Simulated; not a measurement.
# SnSe2 (1T monolayer type, one sheet): from bands to localised orbitals, part 2 of 4

Where do the localised orbitals of SnSe2 (1T monolayer type, one sheet) sit, how far are they spread, and how do the settings change that? The runs, in order: PBE, anion s p, 6×6×1; PBE, anion s p, 12×12×1; PBE, anion p, 6×6×1; PBE, all s p, disentangled, 6×6×1; PBE, cation s and anion p, disentangled, 6×6×1; r2SCAN, anion s p, 6×6×1; r2SCAN, all s p, disentangled, 6×6×1; r2SCAN, anion p, 6×6×1; PBE with spin-orbit coupling, anion s p, 6×6×1 (level, trial orbitals, Wannier mesh).

Plane waves, PAW; one sheet in a cell with vacuum, so ε is a mean over the cell's height; no spin-orbit coupling unless a run is so named. The steps go on from the part before.

**4. PBE, anion p, 6×6×1**

File input.yaml:

```yaml
crystal:
  lattice:
    - [3.8351924916, 0.0, 0.0]
    - [-1.9175962458, 3.3213741261, 0.0]
    - [0.0, 0.0, 30.0650267632]
  atoms:
    - { symbol: Sn, position: [0.0, 0.0, 0.2993511388] }
    - { symbol: Se, position: [0.3333333333, 0.6666666667, 0.3516920296] }
    - { symbol: Se, position: [0.6666666667, 0.3333333333, 0.247010248] }
  periodic: [true, true, false]
kpoints:
  mp_grid: { grid: [6, 6, 1] }
  band_path:
    path:
      - [0, 0, 0]
      - [0.5, 0, 0]
      - [0.3333333333333, 0.3333333333333, 0]
      - [0, 0, 0]
    npoints: 10
hamiltonian:
  xc: pbe
scf:
  occupations: { method: fixed }
  n_extra_bands: 6
output:
  forces: false
  stress: false
  eigenvalues: true
  wannier:
    kmesh: [6, 6, 1]
    projections: [{ species: Se, l: p, shell: 4 }]
    minimise: true
    write_hr: true
    conv_tol: 1.0e-08
    max_iter: 3000
  write_density: true
  write_potential: true
  elf: true
  volumetric_format: npy
```

Run with:

```bash
$ dft run input.yaml --threads 4 --pin off --max-ram 5529MiB --backend cpu --events-out ev --progress --plain --runs-dir out
```

Output:

```text
Warning: RAYON_NUM_THREADS=4 ignored (pool sized by the plan → 4); use --threads N
scf.n_extra_bands = 6 over 23 filled bands (N_el = 46.0): the run solves 29 bands
Engine: dft, aarch64-unknown-linux-gnu
Pseudopotentials: kind: paw
Pseudopotential: Sn, paw, valence charge 14, recommended cutoff 420 eV (normal), Sn.paw
Pseudopotential: Se, paw, valence charge 16, recommended cutoff 420 eV (normal), Se.paw
Functional definition: PBE
  parameter kappa = 0.804
  parameter beta = 0.06672455060314922
  exchange = pbe_x(kappa = kappa, mu = beta*pi^2/3)
  correlation = pbe_c(beta = beta)
Crystal: 3 atoms, lattice volume = 382.972 Å³
Basis set: ecut = 420 eV, 7493 PW (Γ)
Bands: 29, of which v1, the nominal top of the filled ones, is band 23 counted from 1 (22 counted from 0)
Symmetry: 12 space group operations
Space group: P-3m1 (ITA 164), of the structure as read, at distance tolerance 7.3e-5 Å
k-points: 7 of 36
Non-local potential: Sn, projectors of the file, l = 0: 2, l = 1: 2, l = 2: 2, l = 3: 2
Non-local potential: Se, projectors of the file, l = 0: 2, l = 1: 2, l = 2: 3, l = 3: 1
PAW form: soft (Blöchl's): semilocal exchange-correlation on the pseudo side does not see the compensation charge
PAW one-centre angular grid: Sn, 590 points (default); XC on 64 Gauss nodes
PAW one-centre angular grid: Se, 590 points (default); XC on 64 Gauss nodes
Initial density: superposition of atomic densities (neutral atoms: chi_scale 0, normalization atom), corrected by the library's trained network
Initial wavefunctions: pseudopotential atomic-orbital guess
Functional: x = pbe(κ = 0.804, μ = 0.2195149727645171), c = pbe(β = 0.06672455060314922)
SCF iter   1: F=—  HF=-16963.361649 eV  |F-HF|=—  |Δ(HF+E_count)|=         —  Δρ=6.61e-4  dr2=3.83e-3  ethr=1.77e-3  ⟨swp⟩=7.6  Hψ=864  notcnv=0  defer=27
preconditioner: auto → Resta (q_TF=auto, 1.916 Å⁻¹)  ε∞=1.5  [insulator: Δε(μ)=0.852 eV  Ē_g=10.308 eV  n_scr=36 (ndim 8)  ℏωp=7.6 eV  f_vac=0.774  ε∞_Penn≈1.5  vacuum switching on, ρ_ref=7.7e-3 e/Å³]
SCF iter   2: F=—  HF=-16963.359418 eV  |F-HF|=—  |Δ(HF+E_count)|=   2.23e-3  Δρ=3.90e-4  dr2=9.59e-4  ethr=8.33e-6  ⟨swp⟩=5.6  Hψ=612  notcnv=0  defer=27
SCF iter   3: F=—  HF=-16963.359634 eV  |F-HF|=—  |Δ(HF+E_count)|=   2.16e-4  Δρ=2.10e-4  dr2=1.07e-4  ethr=2.09e-6  ⟨swp⟩=2.6  Hψ=253  notcnv=0  defer=27
SCF iter   4: F=—  HF=-16963.360082 eV  |F-HF|=—  |Δ(HF+E_count)|=   4.49e-4  Δρ=5.38e-5  dr2=8.25e-6  ethr=2.32e-7  ⟨swp⟩=3.3  Hψ=351  notcnv=0  defer=27
SCF iter   5: F=—  HF=-16963.360134 eV  |F-HF|=—  |Δ(HF+E_count)|=   5.17e-5  Δρ=1.19e-5  dr2=5.75e-7  ethr=1.79e-8  ⟨swp⟩=3.3  Hψ=352  notcnv=0  defer=27
SCF iter   6: F=-16963.360134 eV  HF=-16963.360134 eV  |F-HF|=8.25e-8  |Δ(HF+E_count)|=   6.04e-7  Δρ=2.38e-6  dr2=1.93e-8  ethr=2.17e-10  ⟨swp⟩=20.4  Hψ=1359  notcnv=0
SCF 1 converged in 6 iterations: F = -16963.360134 eV  dr2 = 1.93e-8
NSCF: frozen V_eff on 31 k-points
NSCF: frozen V_eff on 10 k-points
the Wannier pass solved 10 of the 36 points of its mesh, and has the states at the others by symmetry: states obtained by the crystal's operations at points that were solved too leave a residual of 3.56e-13 eV (read by the count's bands and the next), within 6.67e-6 eV
NSCF: frozen V_eff on 10 k-points
the Wannier pass solved 10 of the 36 points of its mesh, and has the states at the others by symmetry: states obtained by the crystal's operations at points that were solved too leave a residual of 4.19e-13 eV (read by the count's bands and the next), within 6.67e-6 eV
WARN: The output density's exchange-correlation potential varies sharply where the density is thin. Do not read a vacuum level from v_tot or v_xc, or from such a field of the output density. On a cell that repeats whose density bears no net charge and no dipole along the vacuum's axis use v_es (v_loc + v_h of the components); under efield.dipole_correction with no amplitude use v_es + v_field, which holds any external_charges[].barrier, or the levels of the report's work_function block, which leave it out; under a non-zero efield.amplitude the vacuum is tilted and has no level; on a cell that repeats and bears such a dipole with no correction it is tilted too, and efield.dipole_correction with no amplitude gives each side of its ramp a level where efield: is served; in a cell that repeats whose density bears a net charge (total_charge, or a fill off its count) it is curved and has none; of a slab under crystal.periodic whose density bears no net charge use v_es, which has a level on each side, short of where the two are joined; of another it falls or rises all the way out and has none; of a slab beside external_charges read slab_vacuum_level instead, which it has where they leave it neutral. The grid or the basis barely resolves most such structure, and the values can differ between equally converged runs; as a rule a tighter scf.convergence.dr2_threshold does not remove it. Where the density itself ripples (under the LDA too) a higher basis.ecutwfc lessens it. The files hold the spikes' plane waves up to the density's cutoff. Files: v_tot_of_output_density and the like, and their columns of v_z.tsv (output.write_potential); v_xc_of_output_density and the like, and their columns of v_comp_z.tsv (output.write_potential_components). Measured: with its Gaussian average of σ = 0.25 Å subtracted twice, the exchange-correlation potential is over 0.1 eV at 971 of the grid points where the equally averaged density (valence and model cores) is under 1e-3 e/Å³, and 0.956 eV at the most among them, at an averaged density of 2.1e-4 e/Å³. The input density's (outcome.potential() and, of a run that writes arrays, v_tot and v_xc) is over 0.1 eV, so measured, at 1025 points of its own thin density, 0.993 eV at the most. See output.write_potential in the manual, Limitations
SCF converged after 6 iterations
Free energy (F): -16963.360134 eV
Harris-Foulkes:  -16963.360134 eV  (|F-HF|=8.25e-8)
Internal energy: -16963.360134 eV  (E = F + TS)
E sigma→0 (E₀):  -16963.360134 eV
Fermi energy:    -6.039027 eV
--- Per-component energies (eV) ---
  E_band       = -1500.087200
  E_kinetic    = 424.393229
  E_local      = -94565.547012  (includes V_loc(G=0)·N_el)
  E_nonlocal   = -1222.456175
  E_hartree    = 47039.658357
  E_xc         = -589.361061
  E_vxc        = -290.673125  (∫ρ·V_xc dr)
  E_paw        = -7963.908275  (= ΣΔE_a)
  E_vpaw       = 74.874649  (= ΣTr[D̂ρ^β])
  E_aug_tail   = -0.001215  (compensation charges beyond the density's cutoff)
  E_ewald      = 39913.862019
  E_smearing   = -0.000000  (= −TS)
  E_closure    = -0.000000  (closes the sum)
  Σ components = -16963.360134   (vs F -16963.360134, Δ=0.00e0)
--- Band table (eV; the first three rows and the last of 7) ---
  k-point 0: bands = ["-52.6721", "-52.6721", "-52.6721", "-52.6721", "-52.6407", "-52.6407", "-52.6404", "-52.6404", "-52.6287", "-52.6286", "-27.1598", "-27.1598", "-27.1243", "-27.1133", "-27.1133", "-19.5451", "-18.1783", "-11.5643", "-7.0846", "-6.5220", "-6.5220", "-6.1224", "-6.1224", "-4.4102", "-2.9432", "-1.4017 (-1.4017°)", "-1.4017 (-1.4017°)", "-0.4008", "-0.3733"]
  k-point 1: bands = ["-52.6721", "-52.6721", "-52.6719", "-52.6719", "-52.6407", "-52.6407", "-52.6405", "-52.6404", "-52.6286", "-52.6285", "-27.1706", "-27.1508", "-27.1209", "-27.1158", "-27.1122", "-19.2845", "-18.0042", "-11.6775", "-8.2149", "-7.2531", "-7.1946", "-6.9245", "-6.0390", "-3.7441", "-2.1548", "-1.0658 (-1.0658°)", "-0.8380 (-0.8380°)", "-0.1502", "0.1991"]
  k-point 2: bands = ["-52.6721", "-52.6720", "-52.6717", "-52.6717", "-52.6408", "-52.6407", "-52.6406", "-52.6404", "-52.6284", "-52.6284", "-27.1961", "-27.1399", "-27.1311", "-27.1029", "-27.0999", "-18.5996", "-17.6695", "-12.3989", "-9.8100", "-8.2419", "-7.9786", "-6.7116", "-6.2338", "-4.6728", "-1.8040", "-0.5574", "-0.2373 (-0.2373°)", "0.3750", "0.9153"]
  k-point 6: bands = ["-52.6718", "-52.6717", "-52.6717", "-52.6717", "-52.6409", "-52.6407", "-52.6407", "-52.6404", "-52.6283", "-52.6283", "-27.1744", "-27.1744", "-27.1134", "-27.1134", "-27.0947", "-17.6499", "-17.6499", "-13.1474", "-9.6665", "-9.6665", "-9.2799", "-6.8312", "-6.8312", "-4.1028", "-0.6435", "-0.6435", "0.6650", "2.0494", "2.6797"]
  ° read free of the cell's end (the report's vacuum.weakly_bound_levels)
Wannier search: line search 1 of at most 3000: gauge-dependent spread (as the search counts it) 1.2679546 Å², largest recent change 1.1e-1 Å² and fall left 6.8e-3 Å² against conv_tol 1.0e-8 Å², 0 stops escaped
```

Wall time 16 s (4 threads of Arm Neoverse N1, shared host); peak memory 0.68 GiB.

wannier.win names the bands that the functions span: 19-24 (counted from 1; 23 are filled).

The head of wannier.spreads.toml:

```toml
omega_i_ang2 = 20.24696920421708
omega_d_ang2 = 0.006078113633683676
omega_od_ang2 = 0.7657038763522612
omega_total_ang2 = 21.018751194203027
least_projectability = 0.28049485479248215
b_vectors_match_mmn = true
n_iter = 22
converged = true
rejected_fitted_steps = 1
```

The functions (centres in Å, on-site energies from the top of the filled bands):

| n | x | y | z | spread (Å²) | on-site (eV) | nearest atoms | distance (Å) |
| --- | --- | --- | --- | --- | --- | --- | --- |
| 1 | -0.301 | 2.388 | 10.220 | 3.503 | -1.207 | Se2 | 0.50 |
| 2 | 0.301 | 2.388 | 10.220 | 3.503 | -1.207 | Se2 | 0.50 |
| 3 | 0.000 | 1.866 | 10.220 | 3.503 | -1.207 | Se2 | 0.50 |
| 4 | 2.219 | 0.933 | 7.780 | 3.503 | -1.207 | Se3 | 0.50 |
| 5 | 1.616 | 0.933 | 7.780 | 3.503 | -1.207 | Se3 | 0.50 |
| 6 | 1.918 | 1.455 | 7.780 | 3.503 | -1.207 | Se3 | 0.50 |

The largest hoppings ⟨m, 0|H|n, R⟩, one of each Hermitian pair (signs follow the phases of the functions):

| m | n | R | distance (Å) | t (eV) |
| --- | --- | --- | --- | --- |
| 2 | 5 | 1 1 0 | 4.46 | -1.248 |
| 4 | 1 | 1 -1 0 | 4.46 | -1.248 |
| 6 | 3 | 1 1 0 | 4.46 | -1.248 |
| 2 | 5 | 0 0 0 | 3.13 | 0.444 |
| 1 | 4 | 0 1 0 | 3.13 | 0.444 |
| 6 | 3 | 1 0 0 | 3.13 | 0.444 |
| 4 | 1 | 1 0 0 | 3.13 | 0.444 |
| 2 | 5 | 0 1 0 | 3.13 | 0.444 |
| 3 | 6 | 0 0 0 | 3.13 | 0.444 |
| 2 | 3 | 1 1 0 | 3.23 | -0.437 |
| 6 | 4 | 0 1 0 | 3.23 | 0.437 |
| 4 | 5 | 1 0 0 | 3.23 | -0.437 |
| 2 | 1 | 1 0 0 | 3.23 | -0.437 |
| 6 | 5 | 1 1 0 | 3.23 | -0.437 |

Interpolated bands at the corners of the path, eV from the top of the filled bands:

| point | e1 | e2 | e3 | e4 | e5 | e6 |
| --- | --- | --- | --- | --- | --- | --- |
| Γ | -1.05 | -0.49 | -0.49 | -0.09 | -0.09 | 1.62 |
| M | -4.37 | -2.26 | -2.25 | -0.67 | -0.32 | 0.84 |
| K | -3.63 | -3.63 | -3.25 | -0.80 | -0.80 | 1.93 |
| Γ | -1.05 | -0.49 | -0.49 | -0.09 | -0.09 | 1.62 |

Along the path each interpolated band stays within 0.02, 0.02, 0.01, 0.04, 0.02, 0.08 eV of the nearest computed level, from the lowest band up.

The least projectability is 0.28: some state is hardly reached by the trial orbitals.

**5. PBE, all s p, disentangled, 6×6×1**

input.yaml, as its differences from that of step 4:

```diff
@@ -23,3 +23,3 @@
   occupations: { method: fixed }
-  n_extra_bands: 6
+  n_extra_bands: 12
 output:
@@ -30,3 +30,7 @@
     kmesh: [6, 6, 1]
-    projections: [{ species: Se, l: p, shell: 4 }]
+    projections:
+      - { species: Se, l: s, shell: 4 }
+      - { species: Se, l: p, shell: 4 }
+      - { species: Sn, l: s, shell: 5 }
+      - { species: Sn, l: p, shell: 5 }
     minimise: true
@@ -35,5 +39,2 @@
     max_iter: 3000
-  write_density: true
-  write_potential: true
-  elf: true
-  volumetric_format: npy
+    disentanglement: { window: [-32.04, 10.81], frozen_window: [-14.04, -3.69] }
```

Run with:

```bash
$ dft run input.yaml --threads 4 --pin off --max-ram 5529MiB --backend cpu --events-out ev --progress --plain --runs-dir out
```

Output:

```text
Warning: RAYON_NUM_THREADS=4 ignored (pool sized by the plan → 4); use --threads N
scf.n_extra_bands = 12 over 23 filled bands (N_el = 46.0): the run solves 35 bands
[... 9 set-up lines as earlier in the session ...]
Crystal: 3 atoms, lattice volume = 382.972 Å³
Basis set: ecut = 420 eV, 7493 PW (Γ)
Bands: 35, of which v1, the nominal top of the filled ones, is band 23 counted from 1 (22 counted from 0)
[... 2 set-up lines as earlier in the session ...]
k-points: 7 of 36
[... 8 set-up lines as earlier in the session ...]
SCF iter   1: F=—  HF=-16963.361735 eV  |F-HF|=—  |Δ(HF+E_count)|=         —  Δρ=6.76e-4  dr2=3.61e-3  ethr=1.77e-3  ⟨swp⟩=6.9  Hψ=998  notcnv=0  defer=68
preconditioner: auto → Resta (q_TF=auto, 1.916 Å⁻¹)  ε∞=1.4  [insulator: Δε(μ)=0.852 eV  Ē_g=12.011 eV  n_scr=36 (ndim 8)  ℏωp=7.6 eV  f_vac=0.774  ε∞_Penn≈1.4  vacuum switching on, ρ_ref=1.0e-2 e/Å³]
SCF iter   2: F=—  HF=-16963.359431 eV  |F-HF|=—  |Δ(HF+E_count)|=   2.30e-3  Δρ=3.70e-4  dr2=9.53e-4  ethr=7.84e-6  ⟨swp⟩=4.9  Hψ=636  notcnv=0  defer=69
SCF iter   3: F=—  HF=-16963.359632 eV  |F-HF|=—  |Δ(HF+E_count)|=   2.01e-4  Δρ=2.00e-4  dr2=9.64e-5  ethr=2.07e-6  ⟨swp⟩=2.4  Hψ=278  notcnv=0  defer=69
SCF iter   4: F=—  HF=-16963.360114 eV  |F-HF|=—  |Δ(HF+E_count)|=   4.82e-4  Δρ=6.53e-5  dr2=1.10e-5  ethr=2.10e-7  ⟨swp⟩=3.0  Hψ=396  notcnv=0  defer=67
SCF iter   5: F=—  HF=-16963.360133 eV  |F-HF|=—  |Δ(HF+E_count)|=   1.93e-5  Δρ=1.64e-5  dr2=7.65e-7  ethr=2.40e-8  ⟨swp⟩=3.0  Hψ=322  notcnv=0  defer=67
SCF iter   6: F=-16963.360134 eV  HF=-16963.360134 eV  |F-HF|=3.63e-8  |Δ(HF+E_count)|=   9.90e-7  Δρ=2.28e-6  dr2=1.33e-8  ethr=2.17e-10  ⟨swp⟩=21.4  Hψ=2122  notcnv=0
SCF 1 converged in 6 iterations: F = -16963.360134 eV  dr2 = 1.33e-8
NSCF: frozen V_eff on 31 k-points
NSCF: frozen V_eff on 10 k-points
the Wannier pass solved 10 of the 36 points of its mesh, and has the states at the others by symmetry: states obtained by the crystal's operations at points that were solved too leave a residual of 2.13e-13 eV (read by the count's bands and the next), within 6.67e-6 eV
NSCF: frozen V_eff on 10 k-points
the Wannier pass solved 10 of the 36 points of its mesh, and has the states at the others by symmetry: states obtained by the crystal's operations at points that were solved too leave a residual of 2.29e-13 eV (read by the count's bands and the next), within 6.67e-6 eV
NSCF: frozen V_eff on 10 k-points
the Wannier pass solved 10 of the 36 points of its mesh, and has the states at the others by symmetry: states obtained by the crystal's operations at points that were solved too leave a residual of 8.90e-13 eV (read by the count's bands and the next), within 6.67e-6 eV
NSCF: frozen V_eff on 10 k-points
the Wannier pass solved 10 of the 36 points of its mesh, and has the states at the others by symmetry: states obtained by the crystal's operations at points that were solved too leave a residual of 3.46e-13 eV (read by the count's bands and the next), within 6.67e-6 eV
SCF converged after 6 iterations
Free energy (F): -16963.360134 eV
Harris-Foulkes:  -16963.360134 eV  (|F-HF|=3.63e-8)
Internal energy: -16963.360134 eV  (E = F + TS)
E sigma→0 (E₀):  -16963.360134 eV
Fermi energy:    -6.039107 eV
--- Per-component energies (eV) ---
  E_band       = -1500.085162
  E_kinetic    = 424.392974
  E_local      = -94565.539815  (includes V_loc(G=0)·N_el)
  E_nonlocal   = -1222.453536
  E_hartree    = 47039.651345
  E_xc         = -589.360869
  E_vxc        = -290.672919  (∫ρ·V_xc dr)
  E_paw        = -7963.911037  (= ΣΔE_a)
  E_vpaw       = 74.875353  (= ΣTr[D̂ρ^β])
  E_aug_tail   = -0.001215  (compensation charges beyond the density's cutoff)
  E_ewald      = 39913.862019
  E_smearing   = -0.000000  (= −TS)
  E_closure    = -0.000000  (closes the sum)
  Σ components = -16963.360134   (vs F -16963.360134, Δ=0.00e0)
--- Band table (eV; the first three rows and the last of 7) ---
  k-point 0: bands = ["-52.6719", "-52.6719", "-52.6719", "-52.6719", "-52.6405", "-52.6405", "-52.6402", "-52.6402", "-52.6285", "-52.6284", "-27.1598", "-27.1598", "-27.1243", "-27.1133", "-27.1133", "-19.5452", "-18.1784", "-11.5644", "-7.0847", "-6.5221", "-6.5221", "-6.1225", "-6.1225", "-4.4103", "-2.9432", "-1.4018 (-1.4018°)", "-1.4018 (-1.4018°)", "-0.4005 (-0.4055°)", "-0.3730 (-0.3791°)", "0.6046", "0.6367", "1.9383", "2.0627", "2.7454", "2.8286"]
  k-point 1: bands = ["-52.6719", "-52.6719", "-52.6718", "-52.6718", "-52.6405", "-52.6405", "-52.6403", "-52.6402", "-52.6284", "-52.6283", "-27.1706", "-27.1508", "-27.1209", "-27.1158", "-27.1123", "-19.2845", "-18.0042", "-11.6776", "-8.2150", "-7.2532", "-7.1947", "-6.9246", "-6.0391", "-3.7442", "-2.1549", "-1.0658 (-1.0658°)", "-0.8381 (-0.8381°)", "-0.1500 (-0.1525°)", "0.1997 (0.1829°)", "0.8837", "1.0682", "1.4376", "2.3728", "2.4298", "2.7449"]
  k-point 2: bands = ["-52.6719", "-52.6718", "-52.6715", "-52.6715", "-52.6406", "-52.6405", "-52.6404", "-52.6403", "-52.6283", "-52.6282", "-27.1961", "-27.1399", "-27.1311", "-27.1029", "-27.0999", "-18.5997", "-17.6696", "-12.3989", "-9.8101", "-8.2420", "-7.9787", "-6.7117", "-6.2338", "-4.6729", "-1.8041", "-0.5575", "-0.2374 (-0.2374°)", "0.3750 (0.3750°)", "0.9154 (0.9138°)", "1.3632 (1.3426°)", "2.0290", "2.2259", "3.2389", "3.3660", "3.7791"]
  k-point 6: bands = ["-52.6716", "-52.6716", "-52.6715", "-52.6715", "-52.6407", "-52.6405", "-52.6405", "-52.6403", "-52.6281", "-52.6281", "-27.1744", "-27.1744", "-27.1134", "-27.1134", "-27.0947", "-17.6499", "-17.6499", "-13.1474", "-9.6666", "-9.6666", "-9.2799", "-6.8313", "-6.8313", "-4.1029", "-0.6436", "-0.6436", "0.6649", "2.0493", "2.6796 (2.6796°)", "2.6796 (2.6796°)", "2.7386 (2.7386°)", "3.8275", "3.8275", "4.0659", "4.0659"]
  ° read free of the cell's end (the report's vacuum.weakly_bound_levels)
Wannier search: line search 1 of at most 3000: gauge-dependent spread (as the search counts it) 7.1417775 Å², largest recent change 1.7e0 Å² and fall left 4.5e-3 Å² against conv_tol 1.0e-8 Å², 0 stops escaped
```

Run time: 75 s. Hardware: 4 threads of Arm Neoverse N1, shared host; peak memory 1.1 GiB.

wannier.win, as written (k points left out):

```
! dft wannier90 interface
! projections by site (counted from 0) and shell: 1 4S, 2 4S, 1 4P, 2 4P, 0 5S, 0 5P
! states of the run's bands (counted from 1): 1-10, 16-62
num_bands = 57
num_wann  = 12
num_iter  = 2000
conv_tol = 1e-8
conv_window = 5
dis_win_min = -32.04
dis_win_max = 10.81
dis_froz_min = -14.04
dis_froz_max = -3.69
dis_num_iter = 10000
guiding_centres = true
write_hr = true

begin unit_cell_cart
Ang
  3.835192491583293  0.0  0.0
  -1.9175962457916464  3.3213741261144683  0.0
  0.0  0.0  30.0650267632
end unit_cell_cart

begin atoms_frac
Sn  0.0  0.0  0.2993511388
Se  0.3333333333333333  0.6666666666666666  0.3516920296
Se  0.6666666666666666  0.3333333333333333  0.247010248
end atoms_frac

mp_grid = 6 6 1
```

The windows are typed on the program's own energy scale, on which the last band filled by count tops at -6.03 eV.

The head of wannier.spreads.toml:

```toml
omega_i_ang2 = 14.608393473054178
omega_d_ang2 = 0.015082813513881875
omega_od_ang2 = 3.2396431346554917
omega_total_ang2 = 17.86311942122355
least_projectability = 0.8536031011701409
b_vectors_match_mmn = true
n_iter = 59
converged = true
rejected_fitted_steps = 1
dis_converged = true
dis_n_iter = 222
dis_n_moved = 0
```

The functions (centres in Å, on-site energies from the top of the filled bands):

| n | x | y | z | spread (Å²) | on-site (eV) | nearest atoms | distance (Å) |
| --- | --- | --- | --- | --- | --- | --- | --- |
| 1 | 0.000 | 2.214 | 10.051 | 1.276 | -3.308 | Se2 | 0.52 |
| 2 | 1.918 | 1.107 | 7.949 | 1.282 | -3.280 | Se3 | 0.52 |
| 3 | 0.483 | 1.935 | 10.768 | 1.328 | -2.728 | Se2 | 0.59 |
| 4 | -0.483 | 1.935 | 10.768 | 1.328 | -2.728 | Se2 | 0.59 |
| 5 | 0.000 | 2.772 | 10.768 | 1.328 | -2.728 | Se2 | 0.59 |
| 6 | 1.435 | 1.386 | 7.232 | 1.325 | -2.737 | Se3 | 0.59 |
| 7 | 2.400 | 1.386 | 7.232 | 1.325 | -2.737 | Se3 | 0.59 |
| 8 | 1.918 | 0.550 | 7.232 | 1.325 | -2.737 | Se3 | 0.59 |
| 9 | 0.514 | 0.293 | 9.207 | 1.841 | 0.736 | Sn1 | 0.63 |
| 10 | 0.000 | 0.000 | 8.375 | 1.823 | 0.786 | Sn1 | 0.62 |
| 11 | -0.511 | 0.298 | 9.207 | 1.841 | 0.736 | Sn1 | 0.63 |
| 12 | -0.003 | -0.592 | 9.207 | 1.841 | 0.736 | Sn1 | 0.63 |

The largest hoppings ⟨m, 0|H|n, R⟩, one of each Hermitian pair (signs follow the phases of the functions):

| m | n | R | distance (Å) | t (eV) |
| --- | --- | --- | --- | --- |
| 2 | 7 | 0 0 0 | 0.91 | -2.895 |
| 2 | 8 | 0 0 0 | 0.91 | 2.895 |
| 2 | 6 | 0 0 0 | 0.91 | 2.895 |
| 1 | 5 | 0 0 0 | 0.91 | -2.889 |
| 1 | 4 | 0 0 0 | 0.91 | 2.889 |
| 1 | 3 | 0 0 0 | 0.91 | -2.889 |
| 4 | 5 | 0 0 0 | 0.97 | 2.597 |
| 3 | 4 | 0 0 0 | 0.97 | 2.597 |
| 3 | 5 | 0 0 0 | 0.97 | -2.597 |
| 7 | 8 | 0 0 0 | 0.97 | 2.590 |
| 6 | 7 | 0 0 0 | 0.97 | 2.590 |
| 6 | 8 | 0 0 0 | 0.97 | -2.590 |
| 10 | 11 | 0 0 0 | 1.02 | -2.087 |
| 10 | 12 | 0 0 0 | 1.02 | -2.087 |

Interpolated bands at the corners of the path, eV from the top of the filled bands (the lowest 4 left out):

| point | e5 | e6 | e7 | e8 | e9 | e10 | e11 | e12 |
| --- | --- | --- | --- | --- | --- | --- | --- | --- |
| Γ | -0.49 | -0.49 | -0.09 | -0.09 | 1.62 | 4.03 | 4.89 | 4.89 |
| M | -2.26 | -2.25 | -0.67 | -0.32 | 0.84 | 5.35 | 6.23 | 6.83 |
| K | -3.63 | -3.25 | -0.80 | -0.80 | 1.93 | 6.23 | 6.23 | 6.79 |
| Γ | -0.49 | -0.49 | -0.09 | -0.09 | 1.62 | 4.03 | 4.89 | 4.89 |

Along the path each interpolated band stays within 0.18, 0.13, 0.00, 0.01, 0.01, 0.01, 0.02, 0.02, 0.02, 0.60, 0.48, 0.99 eV of the nearest computed level, from the lowest band up; bands outside the frozen window needn't match, and between the mesh's points a coarse mesh lets the others stray too.

(Continued in part 3 of 4.)
